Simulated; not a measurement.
# In2Bi2Sb: one candidate structure, part 2 of 3

Where does In2Bi2Sb go from the start given, ThCr2Si2 type (I4/mmm, No. 139)?

DFT PBE, scalar-relativistic, plane waves, PAW.

**3. Coarse relaxation**

File input.yaml:

```yaml
crystal:
  lattice:
    - [-2.3433388182, 2.3433388182, 6.148364226]
    - [2.3433388182, -2.3433388182, 6.148364226]
    - [2.3433388182, 2.3433388182, -6.148364226]
  atoms:
    - { symbol: In, position: [0.25, 0.75, 0.5] }
    - { symbol: In, position: [0.75, 0.25, 0.5] }
    - { symbol: Sb, position: [0.0, 0.0, 0.0] }
    - { symbol: Bi, position: [0.626, 0.626, 0.0] }
    - { symbol: Bi, position: [0.374, 0.374, 0.0] }
basis:
  ecutwfc: 420
kpoints:
  mp_grid: { grid: [6, 6, 6] }
hamiltonian:
  xc: pbe
scf:
  occupations: { method: gaussian, width: 0.1 }
  lower_state_search: "off"
output:
  forces: true
  stress: true
  eigenvalues: true
relax:
  adjacent_minimum: "off"
  f_tol: 0.04
  max_steps: 70
  cell: { stress_tol: 0.4 }
```

Command:

```sh
$ dft run input.yaml --threads 1 --pin off --max-ram 2560MiB --backend cpu --events-out ev --progress --plain --runs-dir out
```

Output:

```text
Warning: RAYON_NUM_THREADS=1 ignored (pool sized by the plan → 1); use --threads N
basis.fft_grid_basis auto: the FFT boxes are laid along the combinations [[1, 0, 1], [0, 1, 1], [0, 0, 1]] of the cell's own vectors, 4.687, 4.687 and 6.985 Å long. The dense box has 32×32×48 points. Along the cell's own vectors, as sized, it would have 48×48×48, 2.25 times as many. Of the 16 symmetry operations that the crystal satisfies within crystal.symmetry.tolerance (time reversal apart; of a slab, those that keep its plane) the dense box along the cell's own vectors carries 16, and the one as laid loses 12 of those. basis.fft_grid_basis: typed keeps the cell's own vectors: state it where this run's energies or levels are differenced outside the engine with another run's, or held beside a run that keeps those vectors.
Engine: dft, aarch64-unknown-linux-gnu
Pseudopotentials: kind: paw
Pseudopotential: In, paw, valence charge 13, recommended cutoff 420 eV (normal), In.paw
Pseudopotential: Sb, paw, valence charge 15, recommended cutoff 420 eV (normal), Sb.paw
Pseudopotential: Bi, paw, valence charge 15, recommended cutoff 420 eV (normal), Bi.paw
Functional definition: PBE
  parameter kappa = 0.804
  parameter beta = 0.06672455060314922
  exchange = pbe_x(kappa = kappa, mu = beta*pi^2/3)
  correlation = pbe_c(beta = beta)
Crystal: 5 atoms, lattice volume = 135.048 Å³
Basis set: ecut = 420 eV, 2637 PW (Γ), FFT grids on a1+a3, a2+a3, a3, exchange–correlation on 64×64×96 points (8 copies of the dense FFT grid, shifted against one another)
Bands: 43, of which v1, the nominal top of the filled ones, is band 36 counted from 1 (35 counted from 0)
Symmetry: 16 space group operations
Space group: I4/mmm (ITA 139), of the structure as read, at distance tolerance 5.1e-5 Å
k-points: 30 of 216
Non-local potential: In, projectors of the file, l = 0: 2, l = 1: 2, l = 2: 2, l = 3: 2
Non-local potential: Sb, projectors of the file, l = 0: 2, l = 1: 2, l = 2: 2, l = 3: 2
Non-local potential: Bi, projectors of the file, l = 0: 2, l = 1: 2, l = 2: 2, l = 3: 2
PAW form: soft (Blöchl's): semilocal exchange-correlation on the pseudo side does not see the compensation charge
PAW one-centre angular grid: In, 590 points (default); XC on 64 Gauss nodes
PAW one-centre angular grid: Sb, 590 points (default); XC on 64 Gauss nodes
PAW one-centre angular grid: Bi, 590 points (default); XC on 64 Gauss nodes
Initial density: superposition of atomic densities (neutral atoms: chi_scale 0, normalization atom), corrected by the library's trained network
Initial wavefunctions: pseudopotential atomic-orbital guess
Functional: x = pbe(κ = 0.804, μ = 0.2195149727645171), c = pbe(β = 0.06672455060314922)
SCF iter   1: F=—  HF=-42470.017549 eV  |F-HF|=—  |Δ(HF+E_count)|=         —  Δρ=1.92e-3  dr2=9.81e-3  ethr=1.77e-3  ⟨swp⟩=7.8  Hψ=5831  notcnv=0  defer=1
preconditioner: auto → Kerker (q_TF=auto, 2.451 Å⁻¹)  [metal: Δε(μ)=0.033 eV  Ē_g=17.240 eV  σ=0.100 eV  W_gap=0.19  n_scr=32 (ndim 8)  ℏωp=25.0 eV  f_vac=0.000  D(μ)=3.45/eV (n_scr^D=24)]
SCF iter   2: F=—  HF=-42470.016713 eV  |F-HF|=—  |Δ(HF+E_count)|=   8.36e-4  Δρ=1.14e-3  dr2=2.36e-3  ethr=1.38e-5  ⟨swp⟩=2.0  Hψ=2551  notcnv=0  defer=3
SCF iter   3: F=—  HF=-42470.016851 eV  |F-HF|=—  |Δ(HF+E_count)|=   1.38e-4  Δρ=3.71e-4  dr2=3.50e-4  ethr=3.32e-6  ⟨swp⟩=2.3  Hψ=1654  notcnv=0  defer=3
SCF iter   4: F=—  HF=-42470.016815 eV  |F-HF|=—  |Δ(HF+E_count)|=   3.60e-5  Δρ=1.32e-4  dr2=4.16e-5  ethr=4.93e-7  ⟨swp⟩=2.1  Hψ=2158  notcnv=0  defer=3
SCF iter   5: F=—  HF=-42470.016801 eV  |F-HF|=—  |Δ(HF+E_count)|=   1.42e-5  Δρ=3.55e-5  dr2=2.53e-6  ethr=5.86e-8  ⟨swp⟩=2.0  Hψ=2204  notcnv=0  defer=3
SCF iter   6: F=—  HF=-42470.016801 eV  |F-HF|=—  |Δ(HF+E_count)|=   3.31e-7  Δρ=1.06e-5  dr2=2.18e-7  ethr=3.56e-9  ⟨swp⟩=2.0  Hψ=2245  notcnv=0  defer=3
SCF iter   7: F=-42470.016801 eV  HF=-42470.016801 eV  |F-HF|=1.43e-8  |Δ(HF+E_count)|=   4.76e-8  Δρ=3.44e-6  dr2=3.16e-8  ethr=1.41e-10  ⟨swp⟩=9.6  Hψ=5468  notcnv=0
SCF 1 converged in 7 iterations: F = -42470.016801 eV  dr2 = 3.16e-8
relax step   1: F+E_penalty+E_count = -42470.01680093 eV  Δ(F+E_penalty+E_count) = +0.000e0 eV  max|allowed force component| = 2.793e0 eV/Å  Δτ_max = 0.0000 Å  P = +16.074 GPa  Ω = 135.048 Å³  (7 SCF iters, dr2 threshold 1.00e-7 eV, accepted)
Crystal: 5 atoms, lattice volume = 150.790 Å³
Basis set: ecut = 420 eV, 2929 PW (Γ), FFT grids on a1+a3, a2+a3, a3, exchange–correlation on 64×64×96 points (8 copies of the dense FFT grid, shifted against one another)
Initial density: handed on by an earlier stage of this run
Initial wavefunctions: those handed on with the density
iter 1 solved again at ethr=9.54e-5 eV; its pass at ethr=3.10e-3 eV (dr2=6.77e-2 eV) is discarded
SCF iter   1: F=—  HF=-42471.379234 eV  |F-HF|=—  |Δ(HF+E_count)|=         —  Δρ=5.44e-3  dr2=6.63e-2  ethr=9.54e-5  ⟨swp⟩=1.8  Hψ=7643  notcnv=0
preconditioner: auto → Kerker (q_TF=auto, 2.406 Å⁻¹)  [metal: Δε(μ)=0.027 eV  Ē_g=16.708 eV  σ=0.100 eV  W_gap=0.15  n_scr=32 (ndim 8)  ℏωp=23.6 eV  f_vac=0.000  D(μ)=5.35/eV (n_scr^D=32)]
SCF iter   2: F=—  HF=-42471.373055 eV  |F-HF|=—  |Δ(HF+E_count)|=   6.18e-3  Δρ=3.20e-3  dr2=2.17e-2  ethr=9.34e-5  ⟨swp⟩=1.0  Hψ=1290  notcnv=0
SCF iter   3: F=—  HF=-42471.371689 eV  |F-HF|=—  |Δ(HF+E_count)|=   1.37e-3  Δρ=6.05e-4  dr2=1.26e-3  ethr=3.06e-5  ⟨swp⟩=2.0  Hψ=1943  notcnv=0
SCF iter   4: F=—  HF=-42471.371628 eV  |F-HF|=—  |Δ(HF+E_count)|=   6.12e-5  Δρ=2.08e-4  dr2=1.82e-4  ethr=1.78e-6  ⟨swp⟩=2.1  Hψ=2294  notcnv=0
SCF iter   5: F=—  HF=-42471.371619 eV  |F-HF|=—  |Δ(HF+E_count)|=   8.59e-6  Δρ=8.27e-5  dr2=2.51e-5  ethr=2.57e-7  ⟨swp⟩=2.0  Hψ=2358  notcnv=0
SCF iter   6: F=—  HF=-42471.371621 eV  |F-HF|=—  |Δ(HF+E_count)|=   2.00e-6  Δρ=2.80e-5  dr2=1.69e-6  ethr=3.53e-8  ⟨swp⟩=2.0  Hψ=1547  notcnv=0
SCF iter   7: F=-42471.371621 eV  HF=-42471.371621 eV  |F-HF|=1.11e-8  |Δ(HF+E_count)|=   4.05e-7  Δρ=1.10e-5  dr2=2.31e-7  ethr=7.04e-10  ⟨swp⟩=7.8  Hψ=5893  notcnv=0
SCF 2 converged in 7 iterations: F = -42471.371621 eV  dr2 = 2.31e-7
relax step   2: F+E_penalty+E_count = -42471.37162138 eV  Δ(F+E_penalty+E_count) = -1.355e0 eV  max|allowed force component| = 8.682e-1 eV/Å  Δτ_max = 0.1933 Å  P = +5.754 GPa  Ω = 150.790 Å³  energy of the carried Pulay correction = -4.446e-3 eV  (7 SCF iters, dr2 threshold 5.00e-7 eV, accepted)
Crystal: 5 atoms, lattice volume = 159.526 Å³
Basis set: ecut = 420 eV, 3131 PW (Γ), FFT grids on a1+a3, a2+a3, a3, exchange–correlation on 64×64×96 points (8 copies of the dense FFT grid, shifted against one another)
iter 1 solved again at ethr=1.51e-5 eV; its pass at ethr=3.10e-3 eV (dr2=1.07e-2 eV) is discarded
SCF iter   1: F=—  HF=-42471.765775 eV  |F-HF|=—  |Δ(HF+E_count)|=         —  Δρ=1.65e-3  dr2=1.13e-2  ethr=1.51e-5  ⟨swp⟩=1.8  Hψ=7510  notcnv=0
preconditioner: auto → Kerker (q_TF=auto, 2.384 Å⁻¹)  [metal: Δε(μ)=0.007 eV  Ē_g=12.147 eV  σ=0.100 eV  W_gap=0.04  n_scr=32 (ndim 8)  ℏωp=18.8 eV  f_vac=0.000  D(μ)=5.19/eV (n_scr^D=32)]
SCF iter   2: F=—  HF=-42471.764569 eV  |F-HF|=—  |Δ(HF+E_count)|=   1.21e-3  Δρ=1.02e-3  dr2=4.72e-3  ethr=1.51e-5  ⟨swp⟩=1.0  Hψ=1290  notcnv=0
SCF iter   3: F=—  HF=-42471.763879 eV  |F-HF|=—  |Δ(HF+E_count)|=   6.90e-4  Δρ=2.31e-4  dr2=2.16e-4  ethr=6.65e-6  ⟨swp⟩=2.1  Hψ=1569  notcnv=0
SCF iter   4: F=—  HF=-42471.763916 eV  |F-HF|=—  |Δ(HF+E_count)|=   3.71e-5  Δρ=1.05e-4  dr2=3.07e-5  ethr=3.04e-7  ⟨swp⟩=2.1  Hψ=1594  notcnv=0
SCF iter   5: F=—  HF=-42471.763920 eV  |F-HF|=—  |Δ(HF+E_count)|=   4.51e-6  Δρ=3.73e-5  dr2=4.48e-6  ethr=4.33e-8  ⟨swp⟩=2.2  Hψ=2023  notcnv=0
SCF iter   6: F=-42471.763921 eV  HF=-42471.763921 eV  |F-HF|=1.50e-7  |Δ(HF+E_count)|=   5.82e-7  Δρ=1.22e-5  dr2=3.23e-7  ethr=7.04e-10  ⟨swp⟩=5.1  Hψ=6431  notcnv=0
SCF 3 converged in 6 iterations: F = -42471.763921 eV  dr2 = 3.23e-7
relax step   3: F+E_penalty+E_count = -42471.76392104 eV  Δ(F+E_penalty+E_count) = -3.923e-1 eV  max|allowed force component| = 1.528e-1 eV/Å  Δτ_max = 0.0241 Å  P = +2.202 GPa  Ω = 159.526 Å³  energy of the carried Pulay correction = -6.709e-3 eV  (6 SCF iters, dr2 threshold 5.00e-7 eV, accepted)
[... from here on, the SCF cycles and remarks between the steps are left out ...]
relax step   4: F+E_penalty+E_count = -42471.94317280 eV  Δ(F+E_penalty+E_count) = -1.793e-1 eV  max|allowed force component| = 7.364e-2 eV/Å  Δτ_max = 0.0398 Å  P = +0.121 GPa  Ω = 164.858 Å³  energy of the carried Pulay correction = -8.027e-3 eV  (6 SCF iters, dr2 threshold 5.00e-7 eV, accepted)
relax step   5: F+E_penalty+E_count = -42472.05933136 eV  Δ(F+E_penalty+E_count) = -1.162e-1 eV  max|allowed force component| = 8.379e-2 eV/Å  Δτ_max = 0.0290 Å  P = -0.340 GPa  Ω = 163.165 Å³  energy of the carried Pulay correction = -7.613e-3 eV  (6 SCF iters, dr2 threshold 5.00e-7 eV, accepted)
relax step   6: F+E_penalty+E_count = -42472.11842764 eV  Δ(F+E_penalty+E_count) = -5.910e-2 eV  max|allowed force component| = 4.737e-2 eV/Å  Δτ_max = 0.0261 Å  P = -0.921 GPa  Ω = 162.094 Å³  energy of the carried Pulay correction = -7.350e-3 eV  (6 SCF iters, dr2 threshold 5.00e-7 eV, accepted)
relax step   7: F+E_penalty+E_count = -42472.17101528 eV  Δ(F+E_penalty+E_count) = -5.259e-2 eV  max|allowed force component| = 9.863e-2 eV/Å  Δτ_max = 0.0445 Å  P = -0.868 GPa  Ω = 154.781 Å³  energy of the carried Pulay correction = -5.497e-3 eV  (7 SCF iters, dr2 threshold 5.00e-7 eV, accepted)
relax step   8: F+E_penalty+E_count = -42472.17804751 eV  Δ(F+E_penalty+E_count) = -7.032e-3 eV  max|allowed force component| = 6.637e-2 eV/Å  Δτ_max = 0.0008 Å  P = -0.157 GPa  Ω = 153.304 Å³  energy of the carried Pulay correction = -5.111e-3 eV  (5 SCF iters, dr2 threshold 5.00e-7 eV, accepted)
relax step   9: F+E_penalty+E_count = -42472.17889057 eV  Δ(F+E_penalty+E_count) = -8.431e-4 eV  max|allowed force component| = 2.876e-2 eV/Å  Δτ_max = 0.0051 Å  P = +0.020 GPa  Ω = 152.741 Å³  energy of the carried Pulay correction = -4.963e-3 eV  (5 SCF iters, dr2 threshold 2.75e-7 eV, accepted)
relax step  10: F+E_penalty+E_count = -42472.31700101 eV  Δ(F+E_penalty+E_count) = -1.381e-1 eV  max|allowed force component| = 5.028e-3 eV/Å  Δτ_max = 0.0000 Å  P = +1.452 GPa  Ω = 152.741 Å³  stress off target by 3.90e0 GPa  SCF on the basis re-selected at this cell (its energy is not comparable with the rows above)  (6 SCF iters)
relax step  11: F+E_penalty+E_count = -42472.43522365 eV  Δ(F+E_penalty+E_count) = -1.182e-1 eV  max|allowed force component| = 6.807e-2 eV/Å  Δτ_max = 0.0365 Å  P = +0.971 GPa  Ω = 152.921 Å³  energy of the carried Pulay correction = -5.529e-5 eV  (6 SCF iters, dr2 threshold 5.00e-7 eV, accepted)
relax step  12: F+E_penalty+E_count = -42472.50575684 eV  Δ(F+E_penalty+E_count) = -7.053e-2 eV  max|allowed force component| = 3.729e-2 eV/Å  Δτ_max = 0.0183 Å  P = +0.368 GPa  Ω = 154.064 Å³  energy of the carried Pulay correction = -3.197e-4 eV  (6 SCF iters, dr2 threshold 5.00e-7 eV, accepted)
relax step  13: F+E_penalty+E_count = -42472.52059883 eV  Δ(F+E_penalty+E_count) = -1.484e-2 eV  max|allowed force component| = 8.766e-2 eV/Å  Δτ_max = 0.0356 Å  P = +0.370 GPa  Ω = 153.431 Å³  energy of the carried Pulay correction = -1.977e-4 eV  (6 SCF iters, dr2 threshold 5.00e-7 eV, accepted)
relax step  14: F+E_penalty+E_count = -42472.52051857 eV  Δ(F+E_penalty+E_count) = +8.026e-5 eV  max|allowed force component| = 1.231e-2 eV/Å  Δτ_max = 0.0063 Å  P = -0.364 GPa  Ω = 155.906 Å³  energy of the carried Pulay correction = -7.348e-4 eV  (5 SCF iters, dr2 threshold 4.80e-7 eV, accepted)
Basis set: ecut = 420 eV, 3021 PW (Γ), FFT grids on a1+a3, a2+a3, a3, exchange–correlation on 60×60×128 points (8 copies of the dense FFT grid, shifted against one another)
iter 1 solved again at ethr=2.17e-7 eV; its pass at ethr=3.10e-3 eV (dr2=1.54e-4 eV) is discarded
SCF iter   1: F=—  HF=-42472.520223 eV  |F-HF|=—  |Δ(HF+E_count)|=         —  Δρ=6.07e-4  dr2=1.53e-5  ethr=2.17e-7  ⟨swp⟩=3.2  Hψ=9130  notcnv=0
preconditioner: auto → Kerker (q_TF=auto, 2.393 Å⁻¹)  [metal: Δε(μ)=0.035 eV  Ē_g=16.443 eV  σ=0.100 eV  W_gap=0.19  n_scr=42 (ndim 8)  ℏωp=23.2 eV  f_vac=0.002  D(μ)=4.13/eV (n_scr^D=24)]
SCF iter   2: F=—  HF=-42472.522306 eV  |F-HF|=—  |Δ(HF+E_count)|=   2.08e-3  Δρ=3.08e-4  dr2=3.99e-6  ethr=2.16e-8  ⟨swp⟩=2.0  Hψ=1478  notcnv=0
SCF iter   3: F=—  HF=-42472.522982 eV  |F-HF|=—  |Δ(HF+E_count)|=   6.76e-4  Δρ=5.36e-6  dr2=3.77e-8  ethr=5.62e-9  ⟨swp⟩=2.0  Hψ=1605  notcnv=0
SCF iter   4: F=—  HF=-42472.522982 eV  |F-HF|=—  |Δ(HF+E_count)|=   7.20e-8  Δρ=2.33e-6  dr2=1.51e-8  ethr=4.51e-12  ⟨swp⟩=7.1  Hψ=6411  notcnv=0
SCF iter   5: F=-42472.522982 eV  HF=-42472.522982 eV  |F-HF|=2.18e-11  |Δ(HF+E_count)|=   1.19e-8  Δρ=6.10e-7  dr2=8.50e-10  ethr=4.51e-12  ⟨swp⟩=3.2  Hψ=4457  notcnv=0
SCF 15 converged in 5 iterations: F = -42472.522982 eV  dr2 = 8.50e-10
relax step  15: F+E_penalty+E_count = -42472.52298172 eV  Δ(F+E_penalty+E_count) = -2.463e-3 eV  max|allowed force component| = 1.117e-2 eV/Å  Δτ_max = 0.0000 Å  P = -0.328 GPa  Ω = 155.906 Å³  stress off target by 3.90e-1 GPa  SCF on the basis re-selected at this cell (its energy is not comparable with the rows above)  (5 SCF iters)
basis re-selected at this cell: Δ(F+E_penalty+E_count) = -2.463e-3 eV, ΔP = +0.036 GPa vs the last step (what re-selecting the basis moved, of the pressure what is left beyond the Pulay correction that the steps carried, after the strain that the cell walked since its last selection, with what the two solves' SCF thresholds leave and, on support functions, any second-order correction that the steps lacked; it is no measure of the basis error at this ecutwfc). The dense FFT grid was sized anew with the basis: this SCF ran on 30×30×64 points, the steps before it on 30×30×60, so part of this shift can come from that change (see relax.cell in the input reference). This SCF's stress stands 3.90e-1 GPa from its target on what of the cell is left free (relax.cell.stress_tol is 4.00e-1 GPa) and its largest allowed force component is 1.12e-2 eV/Å (relax.f_tol is 4.00e-2 eV/Å): within both
SCF converged after 5 iterations
Free energy (F): -42472.522982 eV
Harris-Foulkes:  -42472.522982 eV  (|F-HF|=2.18e-11)
Internal energy: -42472.502352 eV  (E = F + TS)
E sigma→0 (E₀):  -42472.512667 eV
Entropy (-TS):   -0.020629 eV (-4.126 meV/atom)
Fermi energy:    9.632436 eV
--- Per-component energies (eV) ---
  E_band       = -456.706765
  E_kinetic    = 1291.630068
  E_local      = -6947.729880  (includes V_loc(G=0)·N_el)
  E_nonlocal   = 2213.102681
  E_hartree    = 2616.549552
  E_xc         = -871.615813
  E_vxc        = -582.846911  (∫ρ·V_xc dr)
  E_paw        = -34205.507945  (= ΣΔE_a)
  E_vpaw       = -1663.961208  (= ΣTr[D̂ρ^β])
  E_aug_tail   = -0.000812  (compensation charges beyond the density's cutoff)
  E_ewald      = -6568.930204
  E_smearing   = -0.020629  (= −TS)
  E_closure    = 0.000000  (closes the sum)
  Σ components = -42472.522982   (vs F -42472.522982, Δ=0.00e0)
--- Forces (eV/Å), atoms counted from 1 ---
  atom   1  In    -0.00000000    -0.00000000     0.00000000
  atom   2  In     0.00000000    -0.00000000    -0.00000000
  atom   3  Sb    -0.00000000     0.00000000     0.00000000
  atom   4  Bi     0.00000000    -0.00000000     0.01117010
  atom   5  Bi    -0.00000000     0.00000000    -0.01117010
  max |Σ_I F_I| component: 1.79e-18 eV/Å
--- Stress (GPa, compression-positive) ---
       -0.390070      -0.000000       0.000000
       -0.000000      -0.390070      -0.000000
        0.000000       0.000000      -0.203450
  P = ⅓ Tr σ = -0.3279 GPa (-3.279 kbar)
--- Band table (eV; the first three rows and the last of 30) ---
  k-point 0: bands = ["-19.4864", "-19.4844", "-19.4514", "-19.4514", "-19.4427", "-13.3044", "-13.2300", "-13.2300", "-13.1914", "-13.1856", "-13.1755", "-13.1755", "-13.1730", "-13.1681", "-13.1427", "-5.3765", "-5.1630", "-5.1127", "-4.9799", "-4.9799", "-4.7402", "-4.7402", "-4.7091", "-4.6067", "-4.3786", "-2.7368", "-0.9836", "1.0192", "2.8044", "7.6494", "7.6494", "7.9945", "8.8313", "9.0304", "9.0304", "9.2122", "9.7445", "11.7877", "11.7877", "12.4918", "12.7498", "12.7498", "13.8036"]
  k-point 1: bands = ["-19.4851", "-19.4846", "-19.4518", "-19.4517", "-19.4421", "-13.3023", "-13.2314", "-13.2314", "-13.1847", "-13.1791", "-13.1767", "-13.1765", "-13.1763", "-13.1702", "-13.1400", "-5.2891", "-5.0816", "-5.0333", "-4.9966", "-4.9156", "-4.8200", "-4.7686", "-4.7340", "-4.6613", "-4.5071", "-2.3871", "-0.7736", "1.1423", "2.5208", "6.7463", "6.9747", "7.2626", "7.9202", "8.3717", "9.5643", "9.5815", "10.5117", "10.8211", "11.6479", "12.5188", "13.3424", "14.2918", "14.3884"]
  k-point 2: bands = ["-19.4864", "-19.4810", "-19.4524", "-19.4523", "-19.4407", "-13.2982", "-13.2345", "-13.2342", "-13.1832", "-13.1788", "-13.1787", "-13.1754", "-13.1709", "-13.1656", "-13.1349", "-5.2043", "-5.0297", "-5.0226", "-4.9739", "-4.9091", "-4.7853", "-4.7836", "-4.7681", "-4.7215", "-4.6214", "-1.5878", "-0.3592", "0.9474", "3.4896", "5.5874", "5.5966", "6.5838", "6.5848", "7.8834", "8.6228", "9.5555", "9.8199", "10.1022", "10.5249", "11.2923", "11.8989", "15.0206", "15.1829"]
  k-point 29: bands = ["-19.4864", "-19.4844", "-19.4514", "-19.4514", "-19.4427", "-13.3043", "-13.2298", "-13.2298", "-13.1916", "-13.1854", "-13.1757", "-13.1757", "-13.1730", "-13.1682", "-13.1428", "-5.3765", "-5.1634", "-5.1114", "-4.9799", "-4.9799", "-4.7402", "-4.7402", "-4.7091", "-4.6067", "-4.3786", "-2.6551", "-1.3139", "1.7672", "2.4988", "6.4286", "7.4932", "7.4932", "9.0170", "9.7262", "9.9681", "9.9681", "10.3133", "10.3133", "12.1062", "12.7409", "13.2313", "13.2891", "13.5515"]
--- Relaxed structure (13 steps of the walk, 13 accepted, 2 SCFs on fresh bases) ---
  F+E_penalty+E_count = -42472.52298172 eV   max|allowed force component| = 1.117e-2 eV/Å   (the final SCF, on the basis selected at the relaxed cell)
  cell:  # Å, volume = 155.9056 Å³
    - [-2.131044711317515, 2.131044711317515, 8.582556305289154]
    - [2.131044711317515, -2.131044711317515, 8.582556305289154]
    - [2.131044711317515, 2.131044711317515, -8.582556305289154]
  atoms:
    - { symbol: In, position: [0.25, 0.7500000000000002, 0.5000000000000001] }
    - { symbol: In, position: [0.7500000000000002, 0.25, 0.5000000000000001] }
    - { symbol: Sb, position: [9.487088717525201e-19, 9.487088717525192e-19, -1.3245402504046196e-33] }
    - { symbol: Bi, position: [0.5937118283554981, 0.5937118283554981, 2.5162838560469904e-33] }
    - { symbol: Bi, position: [0.40628817164450215, 0.40628817164450215, 2.142933355382492e-33] }
```

Wall time 3 min (1 thread of Arm Neoverse V1, shared host); peak memory 0.51 GiB.

The steps of the relaxation:

```csv
step,E - E(step 1) (eV/cell),largest force component (eV/Å),pressure (GPa),volume (Å³)
1,0.0000,2.7933,16.07,135.05
2,-1.3548,0.8682,5.75,150.79
3,-1.7471,0.1528,2.20,159.53
4,-1.9264,0.0736,0.12,164.86
5,-2.0425,0.0838,-0.34,163.16
6,-2.1016,0.0474,-0.92,162.09
7,-2.1542,0.0986,-0.87,154.78
8,-2.1612,0.0664,-0.16,153.30
9,-2.1621,0.0288,0.02,152.74
10,-2.3002,0.0050,1.45,152.74
11,-2.4184,0.0681,0.97,152.92
12,-2.4890,0.0373,0.37,154.06
13,-2.5038,0.0877,0.37,153.43
14,-2.5037,0.0123,-0.36,155.91
15,-2.5062,0.0112,-0.33,155.91
```

Step 1 is the start. Steps 10, 15 each repeat the geometry before them on a plane-wave basis chosen anew, so the energy can jump there without any move.

Lengths and angles in the start's conventional setting:

|  | before | after | change |
| --- | --- | --- | --- |
| a (Å) | 4.687 | 4.262 | -9.1 % |
| b (Å) | 4.687 | 4.262 | -9.1 % |
| c (Å) | 12.297 | 17.165 | +39.6 % |
| volume (Å³/atom) | 27.01 | 31.18 | +15.4 % |
| shortest distance (Å) | 2.796 | 3.014 | +7.8 % |
| space group (0.01 Å) | I4/mmm | I4/mmm | same |

Forces and stress were held to the start's 16 operations: a distortion of lower symmetry was not tested.

[end of part 2 of 3]
